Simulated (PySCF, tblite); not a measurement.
**C5H13GaN2: geometry, infrared bands and NMR shifts**

What infrared bands and NMR shifts should C5H13GaN2 (`CC#[C][Ga@H-]([NH3+])[NH]CC`) show?

Computed with tblite 0.8.0 and PySCF 2.14.0, with density-fitted response routines of our own, on a single molecule in the gas phase. Atoms count from 0, in the outputs and in this text.

**1. The starting structure**

21 atoms, charge 0, multiplicity 1; geometry from: force field or distance geometry start.

Bonds of the start (Å): C0–C1 1.48, C1–C2 1.19, C2–Ga3 1.97, Ga3–N4 1.92, Ga3–N5 1.93, N5–C6 1.46, C6–C7 1.52, C0–H8 1.11, C0–H9 1.10, C0–H10 1.10, Ga3–H11 1.60, N4–H12 1.04, N4–H13 1.04, N4–H14 1.04, N5–H15 1.04, C6–H16 1.12, C6–H17 1.12, C7–H18 1.11, C7–H19 1.11, C7–H20 1.12.

**2. Optimising the geometry with GFN2-xTB**

What the job is given:

```
{"job": {"kind": "relax", "xc": "GFN2-xTB", "basis": "xTB"}, "charge": 0, "multiplicity": 1}
C      3.817900    -1.162800     1.019100
C      2.675000    -0.414700     0.448700
C      1.758100     0.186900    -0.000300
Ga     0.238400     1.178800    -0.753900
N     -0.324200     2.509400     0.504100
N     -1.217200    -0.042200    -1.095300
C     -1.705300    -0.608600     0.156400
C     -2.780200    -1.642600    -0.122300
H      3.448500    -2.106900     1.475300
H      4.531100    -1.395500     0.218900
H      4.303000    -0.545500     1.795900
H      0.682300     1.872300    -2.120400
H      0.320400     3.329800     0.463700
H     -1.285400     2.828400     0.259000
H     -0.321100     2.130600     1.467900
H     -1.980000     0.536400    -1.500200
H     -2.128300     0.189900     0.813100
H     -0.876200    -1.119900     0.702000
H     -2.379100    -2.452500    -0.764100
H     -3.135100    -2.090400     0.833600
H     -3.651600    -1.164100    -0.635600
```

The run is started by

```console
$ OMP_NUM_THREADS=1 python probes_run.py task.json out
```

The driver reads the jobs from task.json and runs them one after another.

What it wrote:

```text
step      E/eV     max force
  0    -660.49257    3.732
  1    -660.55059    6.752
  2    -660.89833    1.599
  3    -660.99742    1.166
  4    -661.06765    1.065
  5    -661.11171    0.412
  6    -661.13285    0.347
  7    -661.15032    0.359
  8    -661.16040    0.346
  9    -661.16782    0.226
 10    -661.17352    0.164
 11    -661.17937    0.247
 12    -661.18607    0.249
 13    -661.19178    0.162
 14    -661.19609    0.138
 15    -661.19968    0.122
 16    -661.20324    0.162
 17    -661.20717    0.145
 18    -661.21105    0.156
 19    -661.21428    0.175
 20    -661.21696    0.141
 21    -661.21953    0.121
 22    -661.22231    0.118
 23    -661.22530    0.141
 24    -661.22464    0.484
 25    -661.23004    0.141
 26    -661.23218    0.191
 27    -661.23941    0.154
 28    -661.24183    0.122
 29    -661.24575    0.152
 30    -661.24759    0.151
 31    -661.24976    0.119
 32    -661.25160    0.111
 33    -661.25327    0.088
 34    -661.25462    0.094
 35    -661.25611    0.134
 36    -661.25796    0.120
 37    -661.26032    0.199
 38    -661.26296    0.123
 39    -661.26573    0.103
 40    -661.26835    0.117
 41    -661.27070    0.129
 42    -661.27347    0.135
 43    -661.27615    0.133
 44    -661.27885    0.120
 45    -661.28206    0.139
 46    -661.28655    0.216
 47    -661.29175    0.229
 48    -661.29618    0.150
 49    -661.29926    0.118
 50    -661.30073    0.121
 51    -661.30333    0.167
 52    -661.30607    0.128
 53    -661.31112    0.099
 54    -661.31255    0.098
 55    -661.31478    0.099
 56    -661.31752    0.124
 57    -661.32059    0.136
 58    -661.32317    0.125
 59    -661.32600    0.123
 60    -661.32869    0.109
 61    -661.33111    0.090
 62    -661.33290    0.093
 63    -661.33423    0.131
 64    -661.33582    0.114
 65    -661.33786    0.093
 66    -661.34051    0.088
 67    -661.34239    0.119
 68    -661.34455    0.135
 69    -661.34645    0.125
 70    -661.34833    0.099
 71    -661.34981    0.093
 72    -661.35107    0.125
 73    -661.35218    0.088
 74    -661.35319    0.065
 75    -661.35397    0.073
 76    -661.35475    0.092
 77    -661.35570    0.114
 78    -661.35688    0.119
 79    -661.35813    0.091
 80    -661.35914    0.070
 81    -661.35985    0.068
 82    -661.36052    0.068
 83    -661.36121    0.084
 84    -661.36192    0.067
 85    -661.36233    0.059
 86    -661.36263    0.053
 87    -661.36296    0.058
 88    -661.36348    0.095
 89    -661.36407    0.076
 90    -661.36453    0.043
 91    -661.36472    0.031
 92    -661.36482    0.047
 93    -661.36490    0.023
 94    -661.36499    0.015
 95    -661.36506    0.028
 96    -661.36517    0.040
 97    -661.36530    0.046
 98    -661.36546    0.031
 99    -661.36567    0.031
100    -661.36593    0.049
101    -661.36624    0.055
102    -661.36655    0.051
103    -661.36679    0.029
104    -661.36699    0.034
105    -661.36721    0.046
106    -661.36753    0.043
107    -661.36797    0.063
108    -661.36851    0.072
109    -661.36906    0.097
110    -661.36974    0.084
111    -661.37065    0.069
112    -661.37140    0.054
113    -661.37219    0.071
114    -661.37272    0.061
115    -661.37305    0.038
116    -661.37331    0.038
117    -661.37360    0.047
118    -661.37389    0.067
119    -661.37415    0.043
120    -661.37440    0.036
121    -661.37464    0.056
122    -661.37489    0.049
123    -661.37514    0.044
124    -661.37541    0.037
125    -661.37565    0.031
126    -661.37582    0.039
127    -661.37595    0.028
128    -661.37608    0.024
129    -661.37624    0.032
130    -661.37643    0.034
131    -661.37665    0.039
132    -661.37687    0.028
133    -661.37709    0.027
134    -661.37728    0.032
135    -661.37744    0.036
136    -661.37760    0.034
137    -661.37782    0.035
138    -661.37817    0.060
139    -661.37871    0.088
140    -661.37941    0.107
141    -661.37997    0.089
142    -661.38027    0.057
143    -661.38042    0.064
144    -661.38052    0.022
145    -661.38061    0.029
146    -661.38067    0.016
147    -661.38073    0.014
148    -661.38075    0.014
149    -661.38078    0.013
150    -661.38081    0.013
151    -661.38085    0.016
152    -661.38091    0.019
153    -661.38099    0.023
154    -661.38108    0.023
155    -661.38117    0.023
156    -661.38126    0.019
157    -661.38135    0.017
158    -661.38143    0.017
159    -661.38149    0.020
160    -661.38154    0.017
161    -661.38158    0.015
162    -661.38163    0.017
163    -661.38170    0.017
164    -661.38177    0.021
165    -661.38186    0.024
166    -661.38197    0.040
167    -661.38211    0.047
168    -661.38227    0.035
169    -661.38241    0.028
170    -661.38252    0.031
171    -661.38261    0.027
172    -661.38269    0.022
173    -661.38274    0.014
174    -661.38277    0.014
175    -661.38279    0.014
176    -661.38281    0.016
177    -661.38284    0.014
178    -661.38289    0.019
179    -661.38296    0.024
180    -661.38305    0.023
181    -661.38313    0.025
182    -661.38320    0.020
183    -661.38325    0.015
184    -661.38328    0.015
185    -661.38332    0.014
186    -661.38335    0.012
187    -661.38337    0.011
188    -661.38340    0.011
189    -661.38342    0.012
190    -661.38346    0.013
191    -661.38349    0.011
192    -661.38352    0.009
```

The steps of the relaxation: (not every step is listed)

```csv
step,energy from step 0 (eV),largest force (eV/Å)
0,0.0000,3.7316
1,-0.0580,6.7522
2,-0.4058,1.5995
3,-0.5049,1.1657
4,-0.5751,1.0653
5,-0.6191,0.4120
6,-0.6403,0.3472
7,-0.6577,0.3591
8,-0.6678,0.3464
25,-0.7375,0.1412
42,-0.7809,0.1352
59,-0.8334,0.1228
76,-0.8622,0.0920
93,-0.8723,0.0233
110,-0.8772,0.0844
127,-0.8834,0.0278
144,-0.8880,0.0222
161,-0.8890,0.0154
178,-0.8903,0.0193
187,-0.8908,0.0114
188,-0.8908,0.0110
189,-0.8909,0.0124
190,-0.8909,0.0127
191,-0.8909,0.0107
192,-0.8909,0.0088
```

Distances of close pairs at the start and the end, largest changes first:

```csv
bond,before (Å),after (Å),change (Å)
Ga3–N4,1.916,2.186,+0.270
Ga3–N5,1.930,1.849,-0.081
Ga3–H11,1.595,1.545,-0.050
C7–H20,1.119,1.089,-0.030
C0–C1,1.480,1.451,-0.029
N4–H12,1.044,1.017,-0.027
C1–C2,1.185,1.211,+0.026
C7–H19,1.114,1.088,-0.026
```

The next job starts from the end point, and lists it.

**3. Vibrational analysis with GFN2-xTB**

What the job is given:

```
{"job": {"kind": "ir", "xc": "GFN2-xTB", "basis": "xTB"}, "charge": 0, "multiplicity": 1}
C      3.382275    -1.372938     0.967546
C      2.326515    -0.564666     0.385930
C      1.459494     0.135830    -0.087883
Ga    -0.024098     1.105098    -0.907250
N      0.072833     2.865120     0.385696
N     -1.745705     0.595011    -0.465017
C     -2.024973    -0.504586     0.446740
C     -2.026859    -1.871779    -0.236914
H      2.964323    -2.289346     1.385217
H      4.115076    -1.635334     0.204016
H      3.884317    -0.820960     1.762898
H      0.179897     1.806361    -2.268793
H      0.974534     3.334904     0.407618
H     -0.642434     3.538988     0.120330
H     -0.140538     2.533134     1.324701
H     -2.457340     0.618224    -1.190453
H     -2.994903    -0.344719     0.941253
H     -1.246495    -0.500322     1.218712
H     -1.056517    -2.034537    -0.709963
H     -2.210405    -2.663974     0.485975
H     -2.797917    -1.912566    -1.004995
```

What it wrote:

```text
mode    cm-1     km/mol
  1      22.2      0.03
  2      26.1      5.11
  3      35.2      0.98
  4      59.4      8.65
  5      66.0      3.38
  6      98.6      0.93
  7     100.1      7.81
  8     132.7      2.92
  9     164.2     16.67
 10     211.3     11.61
 11     260.2      6.87
 12     273.4     34.12
 13     311.2      1.22
 14     314.0      5.49
 15     354.9      4.82
 16     375.2     68.06
 17     394.0     65.75
 18     407.3     13.12
 19     477.8     66.60
 20     537.7    217.46
 21     570.7     82.75
 22     593.3    329.52
 23     834.2      2.76
 24     943.6      4.74
 25    1016.9      4.40
 26    1018.5      4.87
 27    1037.1      0.25
 28    1046.7     13.81
 29    1084.3     40.43
 30    1115.5     65.84
 31    1201.1    249.30
 32    1245.6      4.27
 33    1312.3      1.57
 34    1356.7     35.90
 35    1384.5      0.37
 36    1398.8      4.21
 37    1458.8      4.86
 38    1459.4      4.91
 39    1477.8      1.49
 40    1484.0     33.33
 41    1488.1      2.23
 42    1490.5     41.89
 43    1495.2      0.43
 44    1722.3    461.94
 45    2263.0    146.64
 46    2853.9    129.54
 47    2912.0     46.98
 48    2981.8     51.26
 49    2992.3     31.00
 50    2995.4     24.76
 51    3002.7     36.89
 52    3014.8     46.22
 53    3021.5     50.72
 54    3327.9     17.29
 55    3356.3     33.23
 56    3373.2     11.28
 57    3390.5      8.85
```

The strongest bands and the atoms that carry them (share of the mass-weighted mode):

| cm⁻¹ | km/mol | atoms |
| --- | --- | --- |
| 375 | 68.1 | H12 34 %, H14 25 %, N4 12 % |
| 538 | 217.5 | H11 77 % |
| 571 | 82.8 | H15 38 %, N5 22 %, H11 21 % |
| 593 | 329.5 | H11 65 %, N5 11 % |
| 1201 | 249.3 | H14 29 %, H13 28 %, H12 27 %, N4 16 % |
| 1722 | 461.9 | H11 98 % |
| 2263 | 146.6 | C1 55 %, C2 43 % |
| 2854 | 129.5 | H16 91 % |

**4. Nuclear shieldings: PBE0/pcSseg-1**

The job, as its differences from that of step 3:

```diff
@@ -1,2 +1,2 @@
-{"job": {"kind": "ir", "xc": "GFN2-xTB", "basis": "xTB"}, "charge": 0, "multiplicity": 1}
+{"job": {"kind": "nmr", "xc": "PBE0", "basis": "pcSseg-1"}, "charge": 0, "multiplicity": 1}
 C      3.382275    -1.372938     0.967546
```

Level: GIAO PBE0/pcSseg-1 NMR shielding, non-relativistic, gas phase.

What it wrote:

```text
coarse grid: 75696 points
cycle   1  E = -2231.6783800117  dE =  3.883e-02  |g| = 1.110e+00  |ddm| = 4.369e+00
cycle   2  E = -2231.5712689020  dE =  1.071e-01  |g| = 1.351e+00  |ddm| = 1.850e+00
cycle   3  E = -2231.8247465098  dE = -2.535e-01  |g| = 1.940e-01  |ddm| = 1.154e+00
cycle   4  E = -2231.8314601983  dE = -6.714e-03  |g| = 9.373e-02  |ddm| = 2.006e-01
cycle   5  E = -2231.8331387342  dE = -1.679e-03  |g| = 3.308e-02  |ddm| = 8.182e-02
cycle   6  E = -2231.8333958127  dE = -2.571e-04  |g| = 8.174e-03  |ddm| = 3.032e-02
cycle   7  E = -2231.8334098131  dE = -1.400e-05  |g| = 1.806e-03  |ddm| = 7.656e-03
cycle   8  E = -2231.8334105359  dE = -7.229e-07  |g| = 3.766e-04  |ddm| = 1.848e-03
final grid: 161152 points
cycle   9  E = -2231.8334252998  dE = -8.289e-08  |g| = 4.537e-04  |ddm| = 2.943e-03
cycle  10  E = -2231.8334252030  dE =  9.685e-08  |g| = 7.701e-04  |ddm| = 9.326e-04
cycle  11  E = -2231.8334253452  dE = -1.422e-07  |g| = 1.656e-04  |ddm| = 6.022e-04
cycle  12  E = -2231.8334253517  dE = -6.583e-09  |g| = 1.460e-05  |ddm| = 1.298e-04
cycle  13  E = -2231.8334253518  dE = -3.547e-11  |g| = 7.683e-06  |ddm| = 1.880e-05
converged SCF energy = -2231.8334253518

GIAO shielding tensors (ppm)
atom      isotropic    diamagn.    paramagn.     s11        s22        s33       span
  0 C      180.615     251.370     -70.755    172.245    172.512    197.090     24.844
  1 C       76.426     275.142    -198.716    -24.088    -20.866    274.232    298.320
  2 C       93.543     266.292    -172.748      2.655      7.196    270.779    268.125
  3 Ga    1491.374    2641.689   -1150.315   1369.586   1490.677   1613.860    244.275
  4 N      228.090     318.491     -90.401    216.729    227.494    240.048     23.319
  5 N      207.396     326.679    -119.283    183.696    206.914    231.578     47.881
  6 C      139.567     244.297    -104.731    116.638    135.138    166.925     50.287
  7 C      159.012     249.726     -90.713    136.809    154.400    185.829     49.020
  8 H       29.701      30.833      -1.132     24.311     28.587     36.205     11.894
  9 H       29.678      26.853       2.825     24.490     27.858     36.685     12.196
 10 H       29.749      27.903       1.846     24.522     28.186     36.540     12.018
 11 H       27.437      30.087      -2.650     20.984     22.084     39.243     18.259
 12 H       30.048      29.618       0.430     23.480     26.042     40.621     17.141
 13 H       30.149      29.249       0.900     23.994     26.122     40.332     16.338
 14 H       29.812      31.839      -2.027     24.236     27.663     37.537     13.300
 15 H       31.189      34.539      -3.350     23.398     30.220     39.948     16.550
 16 H       28.483      30.016      -1.533     22.373     27.815     35.262     12.889
 17 H       28.547      33.756      -5.209     24.196     29.248     32.198      8.002
 18 H       30.434      32.955      -2.521     26.385     31.087     33.829      7.444
 19 H       30.626      30.136       0.490     26.624     27.183     38.071     11.447
 20 H       30.788      30.485       0.304     27.541     28.681     36.143      8.602
```

It took 91 s on 1 thread of Arm Neoverse N1, shared host; peak memory 0.96 GiB.

The references, computed at this level on geometries of the same kind, shield at (ppm): 1H TMS 31.72, 13C TMS 186.9, 15N NH3 267.7. Their shielding less the atom's gives the shift. The references are single molecules in the gas phase, so shifts against H2O, NH3, PH3, H3PO4 or CFCl3 are not on the usual liquid scales and can be off by tens of ppm. Atoms listed in one row are averaged.

```
        atoms                                     environment  σ (ppm)  δ (ppm)
           C1                                   alkyne carbon     76.4    110.5
           C2                                   alkyne carbon     93.5     93.4
           C6                             sp3 CH2 bonded to N    139.6     47.4
           C7                                   methyl carbon    159.0     27.9
           C0                       propargylic methyl carbon    180.6      6.3
          H11               hydrogen on a Ga bonded to C, 2 N    27.44     4.28
          H16              hydrogen on an sp3 CH2 bonded to N    28.48     3.23
          H17              hydrogen on an sp3 CH2 bonded to N    28.55     3.17
  H8, H9, H10         hydrogen on a propargylic methyl carbon    29.71     2.01
H12, H13, H14  hydrogen on a donor nitrogen of a Lewis adduct    30.00     1.71
H18, H19, H20                     hydrogen on a methyl carbon    30.62     1.10
          H15          hydrogen on a nitrogen bonded to C, Ga    31.19     0.53
          Ga3                          Ga bonded to C, 2 N, H     1491        –
           N5                     nitrogen bonded to C, Ga, H    207.4     60.3
           N4                donor nitrogen of a Lewis adduct    228.1     39.6
```

The run also stored atomic charges by several schemes (e):

| atoms | Mulliken | IAO | Hirshfeld | ESP fit |
| --- | --- | --- | --- | --- |
| C0 | -0.16 | -0.43 | -0.10 | -0.58 |
| C1 | -0.25 | -0.04 | -0.06 | 0.32 |
| C2 | -0.46 | -0.37 | -0.24 | -0.71 |
| Ga3 | 0.86 | 0.61 | 0.37 | 0.89 |
| N4 | -0.48 | -0.60 | -0.17 | -0.70 |
| N5 | -0.78 | -0.66 | -0.30 | -0.98 |
| C6 | -0.05 | -0.12 | -0.04 | 0.42 |
| C7 | -0.29 | -0.43 | -0.13 | -0.44 |

Mayer bond orders: C0–C1 1.16, C1–C2 2.69, C2–Ga3 0.77, Ga3–N4 0.29, Ga3–N5 0.83, N5–C6 0.99, C6–C7 1.04.

**5. Results**

| quantity | value |
| --- | --- |
| strongest single infrared mode (GFN2-xTB) | 1722 cm⁻¹, 462 km/mol |
| zero-point energy (GFN2-xTB) | 104.8 kcal/mol |
| 13C shifts against TMS (PBE0/pcSseg-1) | 110.5, 93.4, 47.4, 27.9, 6.3 ppm |
| 1H shifts against TMS (PBE0/pcSseg-1, means over atoms taken as alike) | 4.28, 3.23, 3.17, 2.01, 1.71, 1.10, 0.53 ppm |
| 15N shifts against NH3 (PBE0/pcSseg-1) | 60.3, 39.6 ppm |
| shieldings of Ga (PBE0/pcSseg-1) | Ga3 1491.4 ppm |

What this shows: Relaxing lowered the energy by 0.891 eV in 192 steps; the close pair that moved most is Ga3–N4, from 1.916 to 2.186 Å. All 57 modes are real, so the xTB geometry is a minimum. The strongest single mode, at 1722 cm⁻¹, moves mainly H11. Unscaled tight-binding wavenumbers are off by several per cent, some by more. Its intensities can rank the bands wrongly. At PBE0/pcSseg-1: The widest tensor belongs to C1: span 298 ppm, with a paramagnetic part of -199 ppm. Spin-orbit coupling is left out, which matters for shieldings and couplings at and beside the heavy atoms.
